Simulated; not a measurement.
# C4H10S (methyl propyl sulfide): wB97X/6-31G(d) (spherical functions)

What is the electronic atomisation energy of C4H10S (methyl propyl sulfide) at wB97X/6-31G* (spherical functions)? 

The calculation is run with an electronic-structure code.

53 further runs of the same task are left out: 53 set aside as unsound or not needed. Runs told in other sessions of the task aren't counted.

**1. The structure to begin with**

The species is C4H10S (15 atoms), meant as a singlet with charge 0. SMILES: `CCCSC`. The coordinates come from a PBE0-D4/def2-TZVP relaxation. This is one conformer, not always the lowest.

Bond lengths: C1–C2 1.517 Å, C2–C3 1.521 Å, C3–S4 1.806 Å, S4–C5 1.796 Å, C1–H6 1.094 Å, C1–H7 1.092 Å, C1–H8 1.092 Å, C2–H9 1.096 Å, C2–H10 1.095 Å, C3–H11 1.094 Å, C3–H12 1.094 Å, C5–H13 1.092 Å, C5–H14 1.090 Å, C5–H15 1.091 Å. Some angles: C1–C2–C3 113.7°, C2–C3–S4 115.7°, C3–S4–C5 100.4°, C1–C2–H9 109.8°, C1–C2–H10 110.0°, C3–C2–H9 107.7°, C3–C2–H10 109.5°, C2–C1–H6 111.0°, C2–C1–H7 111.2°, C2–C1–H8 110.9°.

**2. The energy at wB97X/6-31G(d) (spherical functions)**

Input file molecule.yaml:

```yaml
crystal:
  periodic: [false, false, false]
  atoms:
    - {symbol: C, position_ang: [-0.739520, -0.123370, 1.833150]}
    - {symbol: C, position_ang: [0.491380, 0.175920, 0.997830]}
    - {symbol: C, position_ang: [0.743120, -0.840600, -0.105440]}
    - {symbol: S, position_ang: [-0.533670, -0.946130, -1.378870]}
    - {symbol: C, position_ang: [-0.295490, 0.629320, -2.208690]}
    - {symbol: H, position_ang: [-0.648420, -1.093390, 2.330540]}
    - {symbol: H, position_ang: [-0.887110, 0.634600, 2.605290]}
    - {symbol: H, position_ang: [-1.635060, -0.154790, 1.209150]}
    - {symbol: H, position_ang: [1.379890, 0.198540, 1.639650]}
    - {symbol: H, position_ang: [0.413650, 1.177040, 0.561470]}
    - {symbol: H, position_ang: [1.701160, -0.651090, -0.598470]}
    - {symbol: H, position_ang: [0.793900, -1.849410, 0.315350]}
    - {symbol: H, position_ang: [0.728890, 0.727910, -2.574320]}
    - {symbol: H, position_ang: [-0.973210, 0.640870, -3.062900]}
    - {symbol: H, position_ang: [-0.539510, 1.474610, -1.563750]}
basis:
  gaussian:
    orbitals: 6-31G_st_-spherical.json
hamiltonian:
  xc: {name: wB97X}
accuracy: high
output:
  orbitals: {seedname: orbitals}
```

The basis set 6-31G* is read from a file made from the Basis Set Exchange's data (not shown).

On the command line:

```console
$ dft run molecule.yaml --threads 1 --pin off --max-ram 3480MiB --events-out events.jsonl --progress --plain --runs-dir runs
```

Log:

```text
Warning: RAYON_NUM_THREADS=1 ignored (pool sized by the plan → 1); use --threads N
Functional definition: wB97X
  name "wB97X"
  parameter omega = 0.3/bohr
  parameter cx = 0.157706
  parameter cx1 = 0.726479
  parameter cx2 = 1.04760
  parameter cx3 = -5.70635
  parameter cx4 = 13.2794
  parameter css1 = -4.33879
  parameter css2 = 18.2308
  parameter css3 = -31.7430
  parameter css4 = 17.2901
  parameter cos1 = 2.37031
  parameter cos2 = -11.3995
  parameter cos3 = 6.58405
  parameter cos4 = -3.78132
  exchange = spin_sum(e_x_unif_sr(omega)*poly(b97_u_x, 1 - cx, cx1, cx2, cx3, cx4)) + cx*exact_x_sr(omega)
      + exact_x_lr(omega)
  correlation = spin_sum(e_c_pw_same_spin*poly(b97_u_same, 1, css1, css2, css3, css4))
      + integral(e_c_pw_opposite_spin*poly(b97_u_opposite, 1, cos1, cos2, cos3, cos4))
2406 factors; integrals over basis functions are off by at most 3.8e-9 eV
419 factors; integrals over basis functions are off by at most 2.0e-9 eV
mean field evaluation 1: about -15142.6055 eV, gradient 3.0e1 eV
mean field evaluation 2: about -15143.9694 eV, gradient 2.0e1 eV
mean field evaluation 4: about -15144.8727 eV, gradient 6.0e-1 eV
mean field evaluation 8: about -15145.1101 eV, gradient 8.4e-2 eV
mean field evaluation 16: about -15145.1101 eV, gradient 6.4e-5 eV
mean field -15145.11008612 eV, -556.5725299407 hartree, gradient 3.7e-8 eV, S^2 0.000000; 0 other end points of the search recorded, 0 dependent functions left out
reference -15145.11008356 eV, -556.5725298465 hartree; 25, 25 occupied and 69, 69 virtual orbitals, 2406 factors
Total energy: -15145.11008356 eV, -556.5725298465 hartree
```

It took 25 s on 1 thread of Intel Xeon 6975P-C (Granite Rapids), shared host; peak memory 0.68 GiB.

**3. The C atom**

Input file molecule.yaml:

```yaml
crystal:
  periodic: [false, false, false]
  atoms:
    - symbol: C
      position_ang: [0.000000, 0.000000, 0.000000]
basis:
  gaussian: {orbitals: 6-31G_st_-spherical.json}
magnetization: {spin_polarized: true, initial_magnetization: 2}
hamiltonian: {xc: {name: wB97X}}
accuracy: high
```

The basis set 6-31G* is read from a file made from the Basis Set Exchange's data (not shown).

Run the same way, it converges to -37.83308 Eh (log not shown).

**4. The H atom**

Input file run.yaml:

```yaml
crystal:
  periodic: [false, false, false]
  atoms:
    - {symbol: H, position_ang: [0.000000, 0.000000, 0.000000]}
basis:
  gaussian:
    orbitals: "6-31G*"
magnetization:
  spin_polarized: true
  initial_magnetization: 1
hamiltonian:
  xc: {name: wB97X}
accuracy: high
```

Run the same way, it converges to -0.49932 Eh (log not shown).

**5. The S atom at the same level**

Input file in.yaml:

```yaml
crystal:
  periodic: [false, false, false]
  atoms:
    - {symbol: S, position_ang: [0.000000, 0.000000, 0.000000]}
basis:
  gaussian:
    orbitals: 6-31G_st_-spherical.json
magnetization:
  spin_polarized: true
  initial_magnetization: 2
hamiltonian:
  xc: {name: wB97X}
accuracy: high
```

The basis set 6-31G* is read from a file made from the Basis Set Exchange's data (not shown).

Run the same way, it converges to -398.07864 Eh (log not shown).

**6. Results**

At wB97X/6-31G* (spherical functions):

| quantity | value |
| --- | --- |
| molecule: total energy | -556.57253 Eh |
| molecule: HOMO energy | -8.51 eV |
| molecule: LUMO energy | 3.91 eV |
| molecule: HOMO–LUMO gap | 12.41 eV |
| C atom: total energy | -37.83308 Eh |
| C atom: ⟨S²⟩ | 2.004 |
| H atom: total energy | -0.49932 Eh |
| H atom: ⟨S²⟩ | 0.750 |
| S atom: total energy | -398.07864 Eh |
| S atom: ⟨S²⟩ | 2.004 |
| electronic atomisation energy | 59.004 eV |

What this shows: Taking the molecule apart into free atoms costs 59.00 eV (5693 kJ/mol), before zero-point energy and without spin-orbit coupling.
